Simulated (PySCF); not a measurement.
# RhF4: ligand-field states, part 3 of 3

PySCF 2.14.0. Atoms count from 0. Earlier steps stand in the parts before.

## Step 8: Ligand-field states: state-averaged CASSCF (angle to the S4 axis at 80°)

The job: settings as JSON, then the geometry in Å.

```
{"job": {"kind": "lf", "basis": {"metal": "x2c-TZVPall", "ligand": "x2c-SVPall"}, "nevpt": true, "reuse": true}, "charge": 0, "metal": "Rh", "open_shell": "d5"}
Rh     0.000000     0.000000     0.000000
F      1.239528     1.239528     0.309094
F     -1.239528    -1.239528     0.309094
F     -1.239528     1.239528    -0.309094
F      1.239528    -1.239528    -0.309094
```

With the program's defaults for keys left out, this is: state-averaged CASSCF of the metal d shell, SC-NEVPT2 on the averaged canonical orbitals, state-interaction spin-orbit coupling.

Standard output:

```text
basis functions 119, electrons 81, active (5e, 5o)
start from the orbitals of the previous structure
stage 1: DIIS on the effective Fock matrix, level shift 0.30
cycle   1  E = -5177.1746941872  dE = -5.177e+03  max|g| = 3.218e+00
cycle   2  E = -5178.5401737889  dE = -1.365e+00  max|g| = 3.455e-01
cycle   3  E = -5178.6309722468  dE = -9.080e-02  max|g| = 1.338e-01
cycle   4  E = -5178.6392435566  dE = -8.271e-03  max|g| = 5.505e-02
cycle   5  E = -5178.6449259837  dE = -5.682e-03  max|g| = 2.820e-02
cycle   6  E = -5178.6459889240  dE = -1.063e-03  max|g| = 1.147e-02
cycle   7  E = -5178.6462051428  dE = -2.162e-04  max|g| = 7.394e-03
cycle   8  E = -5178.6462893213  dE = -8.418e-05  max|g| = 3.301e-03
cycle   9  E = -5178.6463072976  dE = -1.798e-05  max|g| = 1.921e-03
cycle  10  E = -5178.6463118691  dE = -4.571e-06  max|g| = 9.521e-04
...
cycle  32  E = -5178.6463146917  dE = -6.185e-11  max|g| = 2.755e-05
cycle  33  E = -5178.6463146923  dE = -6.439e-10  max|g| = 2.169e-05
cycle  34  E = -5178.6463146928  dE = -4.256e-10  max|g| = 2.043e-05
cycle  35  E = -5178.6463146930  dE = -1.946e-10  max|g| = 2.206e-05
cycle  36  E = -5178.6463146930  dE = -2.819e-11  max|g| = 2.442e-05
cycle  37  E = -5178.6463146930  dE = -2.819e-11  max|g| = 2.563e-05
cycle  38  E = -5178.6463146930  dE = -3.638e-12  max|g| = 2.656e-05
cycle  39  E = -5178.6463146931  dE = -3.183e-11  max|g| = 2.629e-05
cycle  40  E = -5178.6463146936  dE = -5.166e-10  max|g| = 1.586e-05
stage 2: quasi-Newton rotations from the point of smallest gradient
cycle  42  E = -5178.6463146939  dE = -3.347e-10  max|g| = 5.993e-06
converged average energy = -5178.6463146939

 mult deg   label        CASSCF/cm-1   NEVPT2/cm-1
   4   1   4B2                 0.0           0.0
   4   2   4E               2974.8        8341.4
   2   1   2A1             11469.5       10566.8
   4   1   4A2              4145.6       10593.1
   2   2   2E              12385.4       11116.3
   2   1   2B2             12910.3       11839.3
   2   1   2A2             13420.1       15143.3
   2   1   2B1             13705.6       16867.6
   2   1   2A2             17409.4       17319.9
   2   2   2E              15021.4       17713.2
   2   2   2E              13811.6       18659.0
   2   1   2A1             16056.5       19030.7
   2   1   2B2             20458.9       22523.0
   2   2   2E              20162.1       23091.2
   2   1   2B1             15974.8       24393.6
   2   1   2B1             27029.9       27061.2
   6   1   6A1             18578.1       30645.3
   2   1   2A1             30986.8       31925.5
   2   2   2E              31614.6       34006.6
   4   1   4B1             35892.2       39402.0
   4   2   4E              37369.1       40446.8
   4   2   4E              38974.5       46466.0
   4   1   4A1             38225.6       46885.0
   4   1   4A1             39743.2       47930.7
   4   1   4B2             40196.1       47970.8
   2   1   2A2             47631.9       48814.7
   2   2   2E              46987.4       49022.8
   4   1   4A1             43347.5       49482.9
   4   1   4B1             45148.9       49562.5
   2   1   2B1             49244.9       49832.7
   2   2   2E              51729.7       52932.8
   2   1   2A1             48245.7       53406.6
   2   1   2B2             48060.0       53574.2
   2   1   2B2             50353.2       54062.7
   2   2   2E              49826.5       54325.1
   2   1   2A1             50880.6       54956.3
   4   1   4A2             52970.8       56111.8
   2   2   2E              55008.3       57020.6
   2   1   2A1             56835.4       57482.6
   2   1   2B1             55723.0       58384.8
   2   1   2B2             54202.1       58401.8
   4   2   4E              50333.3       59318.4
   2   1   2A1             58438.3       60717.9
   2   1   2B1             61524.3       60759.5
   4   2   4E              55206.7       61416.3
   2   1   2B2             56772.0       63410.6
   2   1   2B2             66371.8       65244.0
   2   1   2A2             61546.1       65698.8
   2   1   2A2             66389.8       66974.2
   2   2   2E              63349.5       68992.2
   2   2   2E              61314.8       69216.5
   4   1   4B1             60984.6       70725.6
   2   2   2E              69256.8       71769.3
   2   2   2E              70523.2       72438.3
   2   1   2B1             74947.5       81048.4
   2   1   2A2             79515.1       81708.6
   2   1   2A1             79543.2       83163.6
   4   1   4A2             79201.0       87039.3
   2   2   2E              86683.5       88593.4
   2   1   2B2             91795.5       92232.2

spin-orbit levels / cm-1
      0.00  x2  4B2 0.98
     10.42  x2  4B2 0.98
   7290.61  x2  4E 0.79 2A1 0.13 4A2 0.05
   8224.25  x2  4E 0.95
   8501.62  x2  4E 0.85 4A2 0.09
   8793.24  x2  4E 0.96
   9932.42  x2  4A2 0.57 2E 0.30 4E 0.12
  10042.67  x2  2E 0.51 4A2 0.27 4E 0.14
  10973.14  x2  2A1 0.49 4A2 0.44 2E 0.03
  11720.87  x2  2B2 0.75 2E 0.12 4A2 0.07
  11893.52  x2  2E 0.41 2A1 0.30 4A2 0.20
  12352.83  x2  2E 0.52 4A2 0.25 2B2 0.19
  15094.02  x2  2A2 0.90 2E 0.06
  16831.00  x2  2A2 0.44 2E 0.39 2E 0.08
  17231.89  x2  2B1 0.88 2E 0.05
  18153.77  x2  2E 0.90
  18285.85  x2  2A2 0.47 2E 0.27 2A1 0.20
  19048.47  x2  2E 0.92 2B1 0.04
  19058.39  x2  2E 0.57 2E 0.21 2A1 0.16
  19764.14  x2  2A1 0.57 2E 0.30 2A2 0.05
  22270.36  x2  2E 0.56 2B2 0.35 2B1 0.05
  23194.16  x2  2B2 0.60 2E 0.29 2B1 0.08
  23845.06  x2  2E 0.95
  24972.43  x2  2B1 0.83 2E 0.11 2B1 0.04
  27639.92  x2  2B1 0.92
  30666.10  x2  6A1 0.98
  30783.28  x2  6A1 0.98
  30841.65  x2  6A1 0.98
  32251.74  x2  2A1 0.93 2E 0.05
  34190.68  x2  2E 0.97
```

Run time: 9.8 s. Hardware: 1 thread of Arm Neoverse V2, shared host; peak memory 0.31 GiB.

Warnings kept with the result: strongly covalent, metal-shell active space is small for this complex.

In short:

```csv
quantity,value
spin-orbit constant ζ,1135 cm⁻¹
```

Powder susceptibility:

```csv
T (K),χT (cm³ K/mol),μ(eff)
2,1.286,3.21
20,1.954,3.95
100,2.027,4.03
300,2.047,4.05
```

## Step 9: Ligand-field states: state-averaged CASSCF (angle to the S4 axis at 90°)

The job: settings as JSON, then the geometry in Å.

```
{"job": {"kind": "lf", "basis": {"metal": "x2c-TZVPall", "ligand": "x2c-SVPall"}, "nevpt": true, "reuse": true}, "charge": 0, "metal": "Rh", "open_shell": "d5"}
Rh     0.000000     0.000000     0.000000
F      1.258650     1.258650     0.000000
F     -1.258650    -1.258650     0.000000
F     -1.258650     1.258650     0.000000
F      1.258650    -1.258650     0.000000
```

With the program's defaults for keys left out, this is: state-averaged CASSCF of the metal d shell, SC-NEVPT2 on the averaged canonical orbitals, state-interaction spin-orbit coupling.

Standard output:

```text
basis functions 119, electrons 81, active (5e, 5o)
start from the orbitals of the previous structure
stage 1: DIIS on the effective Fock matrix, level shift 0.30
cycle   1  E = -5176.1697022413  dE = -5.176e+03  max|g| = 5.749e+00
cycle   2  E = -5178.4462116173  dE = -2.277e+00  max|g| = 5.720e-01
cycle   3  E = -5178.5992255346  dE = -1.530e-01  max|g| = 1.942e-01
cycle   4  E = -5178.6129767063  dE = -1.375e-02  max|g| = 8.036e-02
cycle   5  E = -5178.6233528384  dE = -1.038e-02  max|g| = 3.687e-02
cycle   6  E = -5178.6252894535  dE = -1.937e-03  max|g| = 1.436e-02
cycle   7  E = -5178.6257671060  dE = -4.777e-04  max|g| = 7.794e-03
cycle   8  E = -5178.6259488550  dE = -1.817e-04  max|g| = 4.456e-03
cycle   9  E = -5178.6259993627  dE = -5.051e-05  max|g| = 2.484e-03
cycle  10  E = -5178.6260144212  dE = -1.506e-05  max|g| = 1.165e-03
...
cycle  33  E = -5178.6260228249  dE =  4.124e-08  max|g| = 2.703e-04
cycle  34  E = -5178.6260227563  dE =  6.868e-08  max|g| = 3.452e-04
cycle  35  E = -5178.6260226471  dE =  1.091e-07  max|g| = 4.355e-04
cycle  36  E = -5178.6260224795  dE =  1.676e-07  max|g| = 5.462e-04
cycle  37  E = -5178.6260222257  dE =  2.539e-07  max|g| = 6.835e-04
cycle  38  E = -5178.6260218383  dE =  3.874e-07  max|g| = 8.576e-04
cycle  39  E = -5178.6260212242  dE =  6.140e-07  max|g| = 1.077e-03
stage 2: quasi-Newton rotations from the point of smallest gradient
cycle  41  E = -5178.6260229461  dE = -7.662e-09  max|g| = 2.242e-05
cycle  42  E = -5178.6260229471  dE = -9.941e-10  max|g| = 2.706e-05
cycle  43  E = -5178.6260229482  dE = -1.026e-09  max|g| = 4.721e-06
converged average energy = -5178.6260229482

 mult deg   label        CASSCF/cm-1   NEVPT2/cm-1
   4   1   4B1g                0.0           0.0
   4   2   4Eg               935.3        7710.1
   2   1   2B1g            12981.7       12066.1
   4   1   4A2g             4842.3       12816.8
   2   1   2A1g            11947.2       13102.5
   2   2   2Eg             14754.6       14373.7
   2   1   2A1g            11887.2       14485.9
   2   2   2Eg             12655.6       15529.4
   2   1   2A2g            14022.4       15778.4
   2   2   2Eg             11871.1       18093.5
   2   1   2A2g            17936.5       19168.4
   2   1   2B2g            14930.0       20398.5
   2   1   2B2g            12450.3       23251.0
   2   2   2Eg             18824.4       23278.0
   2   1   2B1g            21506.6       24848.3
   2   1   2B2g            27447.1       26894.8
   2   1   2A1g            31930.8       33920.8
   2   2   2Eg             30837.9       34946.1
   6   1   6A1g            22830.6       36430.8
   4   1   4B2g            39080.3       42857.1
   4   2   4Eg             43421.5       47696.3
   4   2   4Eg             40378.2       49425.0
   4   1   4A1g            41990.8       52563.2
   2   1   2A2g            50799.4       52775.8
   2   1   2B2g            51673.8       53351.5
   4   1   4A1g            43859.0       53865.3
   4   1   4B1g            44463.7       54197.8
   4   1   4A1g            46936.1       55111.9
   4   1   4B2g            49280.9       55478.2
   2   2   2Eg             53123.4       56067.0
   2   1   2A1g            52107.6       58081.0
   2   2   2Eg             57085.2       58915.2
   2   2   2Eg             51195.1       59166.3
   2   1   2B1g            51891.2       59279.9
   2   2   2Eg             55624.9       59393.9
   2   1   2A1g            54168.3       60655.0
   4   1   4A2g            57613.1       62443.3
   2   1   2A1g            59853.2       62838.1
   2   1   2B1g            57759.2       63765.3
   2   1   2B2g            59768.0       64341.9
   2   1   2B1g            61682.2       64618.1
   2   1   2B1g            53505.5       64637.5
   2   1   2A1g            61616.8       65857.6
   2   1   2B2g            65612.3       66370.1
   4   2   4Eg             54449.0       66611.8
   4   2   4Eg             61015.3       68127.7
   2   1   2B1g            71342.7       71188.6
   2   1   2A2g            66439.0       72195.1
   2   1   2A2g            71124.9       73371.8
   2   2   2Eg             64742.7       75341.3
   2   2   2Eg             67332.8       76814.1
   2   2   2Eg             74451.0       79161.2
   2   2   2Eg             76486.4       79166.7
   4   1   4B2g            66861.6       79467.1
   2   1   2B2g            79875.0       89669.7
   2   1   2A2g            84988.7       90022.0
   2   1   2A1g            85502.1       92116.4
   4   1   4A2g            86331.0       96416.1
   2   2   2Eg             95675.1       99136.4
   2   1   2B1g            98028.4      100828.8

spin-orbit levels / cm-1
      0.00  x2  4B1g 0.98
      4.73  x2  4B1g 0.98
   6896.39  x2  4Eg 0.93 2A1g 0.05
   7636.92  x2  4Eg 0.97
   8027.16  x2  4Eg 0.96
   8247.24  x2  4Eg 0.96
  11866.13  x2  2B1g 0.61 4A2g 0.23 2Eg 0.10
  12260.37  x2  4A2g 0.52 2B1g 0.31 2Eg 0.12
  12363.50  x2  4A2g 0.63 2Eg 0.25 2A1g 0.06
  13451.45  x2  2A1g 0.71 2Eg 0.09 4A2g 0.08
  13991.38  x2  2A1g 0.49 2Eg 0.19 2A1g 0.16
  14549.79  x2  2Eg 0.56 4A2g 0.20 2Eg 0.11
  15192.57  x2  2Eg 0.61 2Eg 0.20 4A2g 0.15
  15770.24  x2  2A2g 0.59 2A1g 0.21 2Eg 0.08
  16116.95  x2  2Eg 0.74 2Eg 0.11 4A2g 0.07
  16545.90  x2  2Eg 0.50 2A2g 0.18 2A1g 0.18
  18436.49  x2  2Eg 0.95
  18504.04  x2  2Eg 0.70 2A2g 0.14 2A2g 0.10
  19828.37  x2  2A2g 0.78 2Eg 0.18
  20813.52  x2  2B2g 0.89 2Eg 0.05 2Eg 0.04
  22735.60  x2  2Eg 0.59 2B2g 0.35 2B2g 0.04
  23950.78  x2  2Eg 0.96
  24103.60  x2  2B2g 0.63 2Eg 0.32
  25150.63  x2  2B1g 0.94
  27390.75  x2  2B2g 0.94
  34093.85  x2  2A1g 0.84 2Eg 0.15
  35192.76  x2  2Eg 0.97
  35791.86  x2  2Eg 0.84 2A1g 0.14
  36484.95  x2  6A1g 0.98
  36581.55  x2  6A1g 0.99
```

Run time: 10 s. Hardware: 1 thread of Arm Neoverse V2, shared host; peak memory 0.31 GiB.

Warnings kept with the result: strongly covalent, metal-shell active space is small for this complex.

In short:

| quantity | value |
| --- | --- |
| spin-orbit constant ζ | 1163 cm⁻¹ |

Powder susceptibility:

```csv
T (K),χT (cm³ K/mol),μ(eff)
2,1.760,3.75
20,2.062,4.06
100,2.060,4.06
300,2.072,4.07
```

## Step 10: The runs side by side

From the NEVPT2 states (cm⁻¹; the spread is that of the fitted one-electron ligand-field levels):

```csv
step,setting,ground state,next state,orbital spread,Racah B,ζ,"μ(eff), 300 K"
2,as given,2T2,6A1 at 4399,14770,569,1080,1.28
3,angle to the S4 axis at 45,2B2,2B1 at 8532,22089,567,1080,2.00
4,angle to the S4 axis at 50,2B2,2E at 7038,18269,579,1081,1.91
5,angle to the S4 axis at 60,2E,4A2 at 4644,21346,588,1082,1.40
6,angle to the S4 axis at 65,2E,4B2 at 89,28687,602,1087,1.92
7,angle to the S4 axis at 72,4B2,2E at 5975,41151,675,1104,3.96
8,angle to the S4 axis at 80,4B2,4E at 8341,51425,663,1135,4.05
9,angle to the S4 axis at 90,4B1g,4Eg at 7710,57667,643,1163,4.07
```

## Step 11: Summary of results

What follows sums up all 3 parts.

| quantity | value |
| --- | --- |
| spin-orbit constant ζ (step 2, state-averaged CASSCF) | 1080 cm⁻¹ |
| ground multiplicity, μ(eff) at 300 K (step 2, 4 donors at 1.78 Å) | 2, 1.28 μB |
| ground multiplicity, μ(eff) at 300 K (step 3, 4 donors at 1.78 Å) | 2, 2.00 μB |
| ground multiplicity, μ(eff) at 300 K (step 4, 4 donors at 1.78 Å) | 2, 1.91 μB |
| ground multiplicity, μ(eff) at 300 K (step 5, 4 donors at 1.78 Å) | 2, 1.40 μB |
| ground multiplicity, μ(eff) at 300 K (step 6, 4 donors at 1.78 Å) | 2, 1.92 μB |
| ground multiplicity, μ(eff) at 300 K (step 7, 4 donors at 1.78 Å) | 4, 3.96 μB |
| ground multiplicity, μ(eff) at 300 K (step 8, 4 donors at 1.78 Å) | 4, 4.05 μB |
| ground multiplicity, μ(eff) at 300 K (step 9, 4 donors at 1.78 Å) | 4, 4.07 μB |

In step 2 the ground spin is not settled: NEVPT2 puts multiplicity 2 lowest, 4399 cm⁻¹ below multiplicity 6, and CASSCF favours 6. In step 2, χT goes from 0.05 at 2 K to 0.20 cm³ K/mol at 300 K, as higher levels fill or mix in. In step 4 the ground spin is not settled: NEVPT2 puts multiplicity 2 lowest, 8594 cm⁻¹ below multiplicity 4, and CASSCF favours 6. In step 5 the ground spin is not settled: NEVPT2 puts multiplicity 2 lowest, 4644 cm⁻¹ below multiplicity 4, and CASSCF favours 6. In step 6 the ground spin is not settled: NEVPT2 puts multiplicity 2 lowest, 89 cm⁻¹ below multiplicity 4, and CASSCF favours 4. The spread of the ligand-field levels runs from 14770 cm⁻¹ (as given) to 57667 cm⁻¹ (angle to the S4 axis at 90); μ(eff) at 300 K: 1.28 to 4.07 μB; the ground multiplicity changes (2, 4). The bonding is strongly covalent, and an active space of the metal's shell alone is small for it, so these values are rough.
